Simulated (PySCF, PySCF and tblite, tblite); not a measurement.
# C₉H₁₆F+: conformers and averaged spectra, part 2 of 3

PySCF and tblite. Atoms count from 0.

## (5) Shieldings, conformer 2: PBE0/6-31G*

What the job is given:

```
{"job": {"xc": "PBE0", "basis": "6-31G*", "kind": "nmr", "pop": false}, "charge": 1, "multiplicity": 1}
C      3.418601     0.665516     0.735751
C      1.985312     0.438009     0.650621
C      1.399810    -0.234347    -0.390399
C      0.050384    -0.496644    -0.645359
C     -0.230935    -1.428985    -1.759635
F      0.882547    -1.974582    -2.312058
C     -1.125248     0.078160     0.071939
C     -2.467045    -0.255448    -0.587875
C     -1.144332    -0.534739     1.495510
C     -1.023206     1.615190     0.154663
H      3.614867     1.727011     0.913047
H      3.814272     0.171425     1.629365
H      3.961972     0.323173    -0.140704
H      1.401715     0.796665     1.488296
H      2.089204    -0.645996    -1.121380
H     -0.864250    -2.261815    -1.419119
H     -0.776152    -0.915930    -2.567301
H     -2.671267    -1.322944    -0.596325
H     -2.521186     0.120758    -1.606562
H     -3.264294     0.220568    -0.023049
H     -0.275179    -0.261849     2.082548
H     -1.197235    -1.619203     1.442809
H     -2.032064    -0.174563     2.008292
H     -0.125801     1.954320     0.657905
H     -1.037958     2.042486    -0.844947
H     -1.883578     1.996376     0.697239
```

The program printed:

```text
coarse grid: 20784 points
cycle   1  E = -451.5750073326  dE =  1.354e+00  |g| = 6.483e-01  |ddm| = 4.383e+00
cycle   2  E = -451.4947267495  dE =  8.028e-02  |g| = 9.207e-01  |ddm| = 1.479e+00
cycle   3  E = -451.6617533289  dE = -1.670e-01  |g| = 1.346e-01  |ddm| = 9.122e-01
cycle   4  E = -451.6654349241  dE = -3.682e-03  |g| = 6.355e-02  |ddm| = 1.863e-01
cycle   5  E = -451.6664915320  dE = -1.057e-03  |g| = 1.820e-02  |ddm| = 7.335e-02
cycle   6  E = -451.6665748354  dE = -8.330e-05  |g| = 2.907e-03  |ddm| = 1.935e-02
cycle   7  E = -451.6665765807  dE = -1.745e-06  |g| = 8.247e-04  |ddm| = 3.222e-03
final grid: 198432 points
cycle   8  E = -451.5945067290  dE = -8.745e-05  |g| = 1.150e-02  |ddm| = 4.794e-02
cycle   9  E = -451.5944985869  dE =  8.142e-06  |g| = 1.325e-02  |ddm| = 2.361e-02
cycle  10  E = -451.5945410825  dE = -4.250e-05  |g| = 1.520e-03  |ddm| = 1.355e-02
cycle  11  E = -451.5945415273  dE = -4.449e-07  |g| = 3.643e-04  |ddm| = 1.830e-03
cycle  12  E = -451.5945415468  dE = -1.944e-08  |g| = 2.133e-04  |ddm| = 4.888e-04
cycle  13  E = -451.5945415590  dE = -1.223e-08  |g| = 3.972e-05  |ddm| = 2.410e-04
cycle  14  E = -451.5945415594  dE = -3.690e-10  |g| = 1.539e-05  |ddm| = 5.130e-05
converged SCF energy = -451.5945415594

GIAO shielding tensors (ppm)
atom      isotropic    diamagn.    paramagn.     s11        s22        s33       span
  0 C      164.525     249.970     -85.445    139.540    169.985    184.051     44.510
  1 C       -2.356     259.621    -261.978   -112.480    -66.689    172.100    284.580
  2 C       67.220     256.685    -189.465    -23.957     62.020    163.596    187.553
  3 C      -54.649     253.415    -308.064   -183.288   -134.697    154.038    337.327
  4 C      109.743     245.969    -136.226     87.456     94.321    147.452     59.996
  5 F      405.406     470.157     -64.751    363.927    422.232    430.059     66.131
  6 C      146.264     243.250     -96.986    124.670    148.348    165.775     41.104
  7 C      168.555     249.708     -81.153    153.311    160.570    191.784     38.473
  8 C      158.431     250.672     -92.240    125.851    158.259    191.184     65.334
  9 C      156.316     250.933     -94.617    115.754    163.557    189.638     73.884
 10 H       29.038      26.864       2.174     25.695     27.459     33.960      8.266
 11 H       28.992      26.413       2.579     25.936     27.002     34.040      8.105
 12 H       29.379      27.752       1.627     25.243     29.284     33.611      8.368
 13 H       22.262      34.916     -12.655     14.465     21.812     30.508     16.042
 14 H       24.205      31.227      -7.022     20.723     21.214     30.676      9.953
 15 H       26.098      28.812      -2.714     20.651     26.396     31.245     10.594
 16 H       26.068      28.558      -2.490     20.462     26.716     31.027     10.565
 17 H       30.967      31.075      -0.107     27.399     29.236     36.266      8.867
 18 H       31.013      31.050      -0.037     27.534     28.903     36.601      9.067
 19 H       30.762      30.912      -0.150     26.717     29.579     35.989      9.271
 20 H       30.636      33.356      -2.721     25.851     29.803     36.253     10.402
 21 H       30.619      31.808      -1.189     26.901     28.978     35.979      9.078
 22 H       30.088      31.821      -1.733     26.332     28.300     35.632      9.300
 23 H       30.841      33.993      -3.152     25.845     30.314     36.364     10.519
 24 H       30.270      31.945      -1.675     26.992     28.391     35.427      8.435
 25 H       30.348      32.193      -1.845     26.385     28.769     35.890      9.505
```

It took 28 s on 1 thread of Arm Neoverse V2, shared host; peak memory 0.86 GiB.

Key values: HOMO -12.94 eV, LUMO -8.10 eV.

## (6) Boltzmann average: properties at PBE0/6-31G*

What the job is given:

```
{"job": {"study": "conf", "smiles": "C/C=C/[C+](CF)C(C)(C)C", "search": {"seed": 9410, "n_embed": 150, "ff_keep": 22, "window": 3.0, "nmax": 10, "temps": [200, 250, 298.15, 350, 400], "t_ref": 298.15, "order": 0.002}, "level": {"nmr": {"xc": "PBE0", "basis": "6-31G*"}}, "kind": "conf"}, "charge": 1, "multiplicity": 1}
C      3.589675    -0.371980     0.921939
C      2.423501     0.403475     0.536721
C      1.197632    -0.160686     0.279834
C      0.026185     0.486427    -0.112505
C     -0.022146     1.891737    -0.569704
F      1.186311     2.487721    -0.751299
C     -1.260327    -0.270288    -0.156009
C     -2.505054     0.621859    -0.141051
C     -1.210947    -1.028175    -1.512211
C     -1.374863    -1.300656     0.978527
H      3.947562    -0.039221     1.901175
H      3.417333    -1.444866     0.934838
H      4.416700    -0.129584     0.246884
H      2.562806     1.475589     0.501851
H      1.124632    -1.229578     0.437025
H     -0.554814     1.967425    -1.527936
H     -0.575174     2.499967     0.164103
H     -2.563676     1.281452    -1.001630
H     -2.541129     1.220529     0.766066
H     -3.391700    -0.006065    -0.157578
H     -0.349675    -1.687290    -1.572640
H     -1.183767    -0.337087    -2.350180
H     -2.112728    -1.629996    -1.588945
H     -2.379163    -1.714171     0.980131
H     -0.687263    -2.132716     0.862600
H     -1.200955    -0.831206     1.943271
```

The program printed:

```text
conformer  sym    E(xTB)   E(DFT)   G(298.15 K)  weight  dipole/D
    1     C1      0.000    0.000    0.000   0.9939    2.108
    2     C1      2.679    3.365    3.015   0.0061    2.751

mean shielding (ppm) by class
class atoms           200 K      250 K   298.15 K      350 K      400 K
  0 C  0            163.845    163.846    163.849    163.854    163.861
  1 C  1             -8.429     -8.419     -8.395      -8.35      -8.29
  2 C  2             65.081     65.085     65.094     65.109     65.131
  3 C  3            -47.736    -47.748    -47.775    -47.826    -47.895
  4 C  4            107.827     107.83    107.838    107.852    107.871
  5 F  5            409.616    409.609    409.592    409.561    409.519
  6 C  6            146.556    146.555    146.554    146.552    146.549
  7 C  7,8,9        166.366    166.357    166.336    166.297    166.245
  8 H  10,11,12      29.175     29.175     29.175     29.175     29.174
  9 H  13            21.951     21.952     21.953     21.955     21.958
 10 H  14            24.486     24.485     24.484     24.482     24.479
 11 H  15,16         25.819      25.82     25.821     25.823     25.825
 12 H  17,18,19      30.714     30.714     30.713     30.712     30.712
```

The search (ETKDG and KDG, MMFF94s, GFN2-xTB) embedded 150 structures, kept 7 distinct ones after the force field and 4 after xTB; 2 were carried on (window 3.0 kcal/mol at the search's own energies). Energies: PBE0/6-31G* with D3(BJ).

The conformers at 298 K:

| no. | group | mirror pair | ΔE xTB | ΔE DFT | ΔG | weight (%) | C1–C2–C3–C4 (°) | C6–C3–C4–F5 (°) | C4–C3–C6–C7 (°) | A, B, C (GHz) |
| --- | --- | --- | --- | --- | --- | --- | --- | --- | --- | --- |
| 1 | C1 | yes | 0.00 | 0.00 | 0.00 | 99.4 | 12 | -169 | -22 | 1.72, 0.88, 0.68 |
| 2 | C1 | yes | 2.68 | 3.37 | 3.02 | 0.6 | -171 | -176 | -8 | 1.39, 1.03, 0.69 |

Energies in kcal/mol. ΔG holds xTB vibrations and rotation, symmetry numbers and mirror pairs.

Weights (%) by temperature:

| no. | 200 K | 250 K | 298 K | 350 K | 400 K |
| --- | --- | --- | --- | --- | --- |
| 1 | 100.0 | 99.8 | 99.4 | 98.7 | 97.7 |
| 2 | 0.0 | 0.2 | 0.6 | 1.3 | 2.3 |

Other ways of weighting, at the same temperature:

| scheme | 1 | 2 |
| --- | --- | --- |
| DFT free energy | 99 | 1 |
| DFT energy, symmetry counted | 100 | 0 |
| DFT energy alone | 100 | 0 |
| xTB energy, symmetry counted | 99 | 1 |
| xTB free energy | 98 | 2 |
| lowest conformer only | 100 | 0 |
| equal weights | 50 | 50 |
| conformers found from three starts alone | 100 | 0 |

Shifts against references run at the same level (¹H TMS 32.41, ¹³C TMS 196.4, ¹⁹F CFCl3 192.5 ppm of shielding), by class of atoms, at 298 K:

| atoms | environment | no. 1 | no. 2 | average |
| --- | --- | --- | --- | --- |
| C3 | carbocation centre | 244.1 | 251.0 | 244.2 |
| C1 | alkene CH | 204.8 | 198.7 | 204.8 |
| C2 | alkene CH | 131.3 | 129.2 | 131.3 |
| C4 | sp3 CH2 bonded to F | 88.6 | 86.6 | 88.6 |
| C6 | quaternary sp3 carbon | 49.8 | 50.1 | 49.8 |
| C0 | allylic methyl carbon | 32.5 | 31.9 | 32.5 |
| C7, C8, C9 | methyl carbon | 30.0 | 35.3 | 30.1 |
| H13 | hydrogen on an alkene CH | 10.46 | 10.15 | 10.46 |
| H14 | hydrogen on an alkene CH | 7.93 | 8.21 | 7.93 |
| H15, H16 | hydrogen on an sp3 CH2 bonded to F | 6.59 | 6.33 | 6.59 |
| H10, H11, H12 | hydrogen on an allylic methyl carbon | 3.24 | 3.28 | 3.24 |
| H17, H18, H19 and 6 more | hydrogen on a methyl carbon | 1.70 | 1.80 | 1.70 |
| F5 | fluorine on an sp3 carbon | -217.1 | -212.9 | -217.1 |

Effective distances for nuclear Overhauser effects, ⟨r⁻⁶⟩^(−1/6) over all pairs of two classes (Å): H10···H13 2.59; H10···H14 2.74; H14···H17 2.77; H15···H17 3.00; H13···H14 3.06; H13···H15 3.49; H14···H15 4.10; H13···H17 4.91.

## (7) Shieldings, conformer 1: KT3/6-31G*

What the job is given:

```
{"job": {"xc": "KT3", "basis": "6-31G*", "grid": 3, "kind": "nmr", "pop": false}, "charge": 1, "multiplicity": 1}
C      3.589675    -0.371980     0.921939
C      2.423501     0.403475     0.536721
C      1.197632    -0.160686     0.279834
C      0.026185     0.486427    -0.112505
C     -0.022146     1.891737    -0.569704
F      1.186311     2.487721    -0.751299
C     -1.260327    -0.270288    -0.156009
C     -2.505054     0.621859    -0.141051
C     -1.210947    -1.028175    -1.512211
C     -1.374863    -1.300656     0.978527
H      3.947562    -0.039221     1.901175
H      3.417333    -1.444866     0.934838
H      4.416700    -0.129584     0.246884
H      2.562806     1.475589     0.501851
H      1.124632    -1.229578     0.437025
H     -0.554814     1.967425    -1.527936
H     -0.575174     2.499967     0.164103
H     -2.563676     1.281452    -1.001630
H     -2.541129     1.220529     0.766066
H     -3.391700    -0.006065    -0.157578
H     -0.349675    -1.687290    -1.572640
H     -1.183767    -0.337087    -2.350180
H     -2.112728    -1.629996    -1.588945
H     -2.379163    -1.714171     0.980131
H     -0.687263    -2.132716     0.862600
H     -1.200955    -0.831206     1.943271
```

The program printed:

```text
coarse grid: 20784 points
cycle   1  E = -459.0932592340  dE =  1.037e+00  |g| = 8.141e-01  |ddm| = 4.442e+00
cycle   2  E = -458.7083118869  dE =  3.849e-01  |g| = 1.587e+00  |ddm| = 2.266e+00
cycle   3  E = -459.2186464354  dE = -5.103e-01  |g| = 2.845e-01  |ddm| = 1.702e+00
cycle   4  E = -459.2356436690  dE = -1.700e-02  |g| = 1.220e-01  |ddm| = 4.059e-01
cycle   5  E = -459.2381064780  dE = -2.463e-03  |g| = 8.564e-02  |ddm| = 2.204e-01
cycle   6  E = -459.2403917676  dE = -2.285e-03  |g| = 7.185e-03  |ddm| = 9.298e-02
cycle   7  E = -459.2404029137  dE = -1.115e-05  |g| = 3.124e-03  |ddm| = 1.084e-02
cycle   8  E = -459.2404053598  dE = -2.446e-06  |g| = 5.593e-04  |ddm| = 3.821e-03
final grid: 298256 points
cycle   9  E = -459.0843569394  dE = -2.022e-04  |g| = 1.369e-02  |ddm| = 7.959e-02
cycle  10  E = -459.0842803523  dE =  7.659e-05  |g| = 2.486e-02  |ddm| = 3.763e-02
cycle  11  E = -459.0843847970  dE = -1.044e-04  |g| = 3.623e-03  |ddm| = 2.527e-02
cycle  12  E = -459.0843888078  dE = -4.011e-06  |g| = 7.310e-04  |ddm| = 4.468e-03
cycle  13  E = -459.0843889556  dE = -1.478e-07  |g| = 2.038e-04  |ddm| = 9.206e-04
cycle  14  E = -459.0843889665  dE = -1.091e-08  |g| = 4.722e-05  |ddm| = 2.566e-04
cycle  15  E = -459.0843889670  dE = -5.001e-10  |g| = 2.001e-05  |ddm| = 6.413e-05
converged SCF energy = -459.0843889670

GIAO shielding tensors (ppm)
atom      isotropic    diamagn.    paramagn.     s11        s22        s33       span
  0 C      161.281     251.338     -90.057    138.288    166.175    179.379     41.091
  1 C        9.248     255.185    -245.937    -96.119    -46.597    170.460    266.579
  2 C       70.604     260.074    -189.470     -3.237     62.028    153.022    156.259
  3 C      -29.715     255.326    -285.041   -136.251   -103.494    150.600    286.852
  4 C      106.454     248.595    -142.140     83.744     87.246    148.373     64.629
  5 F      385.509     471.772     -86.263    339.089    393.143    424.297     85.208
  6 C      141.553     244.581    -103.028    125.034    139.415    160.210     35.177
  7 C      167.980     250.326     -82.346    152.419    161.019    190.501     38.083
  8 C      154.065     250.822     -96.757    125.070    147.084    190.040     64.970
  9 C      165.597     251.748     -86.150    144.702    161.932    190.159     45.457
 10 H       29.201      26.477       2.724     26.398     27.144     34.061      7.662
 11 H       29.783      29.544       0.239     26.079     29.991     33.278      7.199
 12 H       29.140      26.380       2.760     26.105     27.363     33.952      7.847
 13 H       22.607      32.210      -9.603     16.822     20.759     30.239     13.416
 14 H       24.936      35.661     -10.725     20.845     22.056     31.907     11.063
 15 H       25.885      30.289      -4.404     20.593     25.591     31.471     10.878
 16 H       25.988      29.604      -3.617     20.740     26.413     30.811     10.071
 17 H       31.013      31.348      -0.334     27.017     30.022     36.001      8.984
 18 H       31.093      31.277      -0.184     27.952     28.404     36.925      8.973
 19 H       30.849      31.016      -0.167     26.898     29.653     35.997      9.099
 20 H       30.924      32.135      -1.211     27.104     29.738     35.929      8.825
 21 H       30.932      31.775      -0.843     27.287     29.153     36.356      9.069
 22 H       29.943      31.175      -1.232     27.108     27.497     35.225      8.117
 23 H       30.850      32.040      -1.190     26.822     29.705     36.024      9.202
 24 H       30.714      32.802      -2.088     26.701     29.538     35.903      9.201
 25 H       30.968      32.225      -1.257     27.915     28.264     36.726      8.812
```

Run time: 51 s. Hardware: 1 thread of Arm Neoverse V2, shared host.

This run: HOMO -11.80 eV, LUMO -8.65 eV.

## (8) Single-point energy, conformer 1: BLYP/6-31G*

The job, as its differences from that of step 7:

```diff
@@ -1,2 +1,2 @@
-{"job": {"xc": "KT3", "basis": "6-31G*", "grid": 3, "kind": "nmr", "pop": false}, "charge": 1, "multiplicity": 1}
+{"job": {"xc": "BLYP", "basis": "6-31G*", "kind": "sp"}, "charge": 1, "multiplicity": 1}
 C      3.589675    -0.371980     0.921939
```

The program printed:

```text
coarse grid: 20784 points
cycle   1  E = -451.8242615795  dE =  1.008e+00  |g| = 8.341e-01  |ddm| = 4.559e+00
cycle   2  E = -451.4585261203  dE =  3.657e-01  |g| = 1.528e+00  |ddm| = 2.212e+00
cycle   3  E = -451.9662283632  dE = -5.077e-01  |g| = 2.811e-01  |ddm| = 1.581e+00
cycle   4  E = -451.9835231304  dE = -1.729e-02  |g| = 1.091e-01  |ddm| = 3.594e-01
cycle   5  E = -451.9856243811  dE = -2.101e-03  |g| = 7.231e-02  |ddm| = 1.888e-01
cycle   6  E = -451.9872324401  dE = -1.608e-03  |g| = 7.650e-03  |ddm| = 8.053e-02
cycle   7  E = -451.9872450525  dE = -1.261e-05  |g| = 3.348e-03  |ddm| = 1.093e-02
cycle   8  E = -451.9872478761  dE = -2.824e-06  |g| = 6.000e-04  |ddm| = 3.720e-03
final grid: 198432 points
cycle   9  E = -451.8997477211  dE = -6.958e-05  |g| = 1.549e-02  |ddm| = 5.992e-02
cycle  10  E = -451.8996606302  dE =  8.709e-05  |g| = 2.470e-02  |ddm| = 3.711e-02
cycle  11  E = -451.8998051456  dE = -1.445e-04  |g| = 3.895e-03  |ddm| = 2.570e-02
cycle  12  E = -451.8998081312  dE = -2.986e-06  |g| = 1.351e-03  |ddm| = 5.095e-03
cycle  13  E = -451.8998086030  dE = -4.718e-07  |g| = 5.375e-04  |ddm| = 1.804e-03
cycle  14  E = -451.8998086873  dE = -8.423e-08  |g| = 5.094e-05  |ddm| = 6.279e-04
cycle  15  E = -451.8998086878  dE = -5.668e-10  |g| = 2.448e-05  |ddm| = 7.569e-05
converged SCF energy = -451.8998086878
```

Run time: 32 s. Hardware: 1 thread of Arm Neoverse V2, shared host.

Key values: HOMO -11.52 eV, LUMO -8.44 eV.

## (9) Shieldings, conformer 2: KT3/6-31G*

What the job is given:

```
{"job": {"xc": "KT3", "basis": "6-31G*", "grid": 3, "kind": "nmr", "pop": false}, "charge": 1, "multiplicity": 1}
C      3.418601     0.665516     0.735751
C      1.985312     0.438009     0.650621
C      1.399810    -0.234347    -0.390399
C      0.050384    -0.496644    -0.645359
C     -0.230935    -1.428985    -1.759635
F      0.882547    -1.974582    -2.312058
C     -1.125248     0.078160     0.071939
C     -2.467045    -0.255448    -0.587875
C     -1.144332    -0.534739     1.495510
C     -1.023206     1.615190     0.154663
H      3.614867     1.727011     0.913047
H      3.814272     0.171425     1.629365
H      3.961972     0.323173    -0.140704
H      1.401715     0.796665     1.488296
H      2.089204    -0.645996    -1.121380
H     -0.864250    -2.261815    -1.419119
H     -0.776152    -0.915930    -2.567301
H     -2.671267    -1.322944    -0.596325
H     -2.521186     0.120758    -1.606562
H     -3.264294     0.220568    -0.023049
H     -0.275179    -0.261849     2.082548
H     -1.197235    -1.619203     1.442809
H     -2.032064    -0.174563     2.008292
H     -0.125801     1.954320     0.657905
H     -1.037958     2.042486    -0.844947
H     -1.883578     1.996376     0.697239
```

The program printed:

```text
coarse grid: 20784 points
cycle   1  E = -459.0836128842  dE =  1.043e+00  |g| = 8.226e-01  |ddm| = 4.435e+00
cycle   2  E = -458.1055293439  dE =  9.781e-01  |g| = 2.284e+00  |ddm| = 2.724e+00
cycle   3  E = -459.1731205165  dE = -1.068e+00  |g| = 4.663e-01  |ddm| = 2.285e+00
cycle   4  E = -459.2311151968  dE = -5.799e-02  |g| = 1.112e-01  |ddm| = 6.995e-01
cycle   5  E = -459.2309690710  dE =  1.461e-04  |g| = 1.049e-01  |ddm| = 1.803e-01
cycle   6  E = -459.2336883147  dE = -2.719e-03  |g| = 3.680e-02  |ddm| = 1.336e-01
cycle   7  E = -459.2341325754  dE = -4.443e-04  |g| = 9.642e-03  |ddm| = 5.015e-02
cycle   8  E = -459.2341568581  dE = -2.428e-05  |g| = 1.391e-03  |ddm| = 1.212e-02
cycle   9  E = -459.2341572786  dE = -4.205e-07  |g| = 7.674e-04  |ddm| = 2.762e-03
final grid: 298256 points
cycle  10  E = -459.0787764654  dE = -1.983e-04  |g| = 1.457e-02  |ddm| = 7.717e-02
cycle  11  E = -459.0786881339  dE =  8.833e-05  |g| = 2.642e-02  |ddm| = 4.250e-02
cycle  12  E = -459.0788096012  dE = -1.215e-04  |g| = 3.516e-03  |ddm| = 2.828e-02
cycle  13  E = -459.0788131852  dE = -3.584e-06  |g| = 9.946e-04  |ddm| = 4.613e-03
cycle  14  E = -459.0788134866  dE = -3.014e-07  |g| = 2.075e-04  |ddm| = 1.197e-03
cycle  15  E = -459.0788134985  dE = -1.192e-08  |g| = 4.599e-05  |ddm| = 2.713e-04
cycle  16  E = -459.0788134989  dE = -4.643e-10  |g| = 1.999e-05  |ddm| = 5.558e-05
converged SCF energy = -459.0788134989

GIAO shielding tensors (ppm)
atom      isotropic    diamagn.    paramagn.     s11        s22        s33       span
  0 C      161.863     250.788     -88.926    139.280    166.131    180.176     40.896
  1 C       14.292     259.708    -245.416    -83.015    -40.869    166.759    249.774
  2 C       72.631     256.734    -184.103     -9.043     66.776    160.159    169.203
  3 C      -36.318     253.702    -290.020   -153.753   -105.470    150.269    304.023
  4 C      108.401     247.715    -139.314     86.562     92.262    146.380     59.818
  5 F      381.489     471.323     -89.834    338.634    396.994    408.837     70.203
  6 C      140.792     244.977    -104.186    122.304    139.539    160.532     38.228
  7 C      165.007     250.715     -85.708    148.748    158.092    188.183     39.435
  8 C      154.130     251.743     -97.613    120.956    153.458    187.975     67.019
  9 C      152.421     251.986     -99.565    111.242    159.363    186.658     75.415
 10 H       29.190      27.163       2.027     25.960     27.721     33.890      7.930
 11 H       29.127      26.683       2.444     26.184     27.251     33.945      7.761
 12 H       29.678      28.254       1.424     25.811     29.466     33.758      7.947
 13 H       22.938      35.535     -12.597     15.978     22.218     30.617     14.639
 14 H       24.678      31.847      -7.169     21.293     22.024     30.718      9.425
 15 H       26.227      29.252      -3.026     21.023     26.488     31.169     10.146
 16 H       26.174      28.994      -2.820     20.809     26.775     30.937     10.128
 17 H       31.088      31.459      -0.371     27.626     29.514     36.123      8.497
 18 H       31.125      31.487      -0.362     27.754     29.165     36.455      8.701
 19 H       30.900      31.162      -0.262     27.195     29.758     35.747      8.552
 20 H       30.700      33.914      -3.214     26.134     29.989     35.979      9.844
 21 H       30.673      32.330      -1.657     27.232     29.006     35.780      8.549
 22 H       30.162      32.123      -1.961     26.567     28.487     35.431      8.864
 23 H       30.923      34.545      -3.622     26.103     30.525     36.142     10.039
 24 H       30.324      32.473      -2.149     27.304     28.454     35.215      7.911
 25 H       30.436      32.491      -2.055     26.633     28.980     35.694      9.060
```

It took 53 s on 1 thread of Arm Neoverse V2, shared host.

In short: HOMO -11.85 eV, LUMO -8.84 eV.

(Part 2 of 3 ends here.)
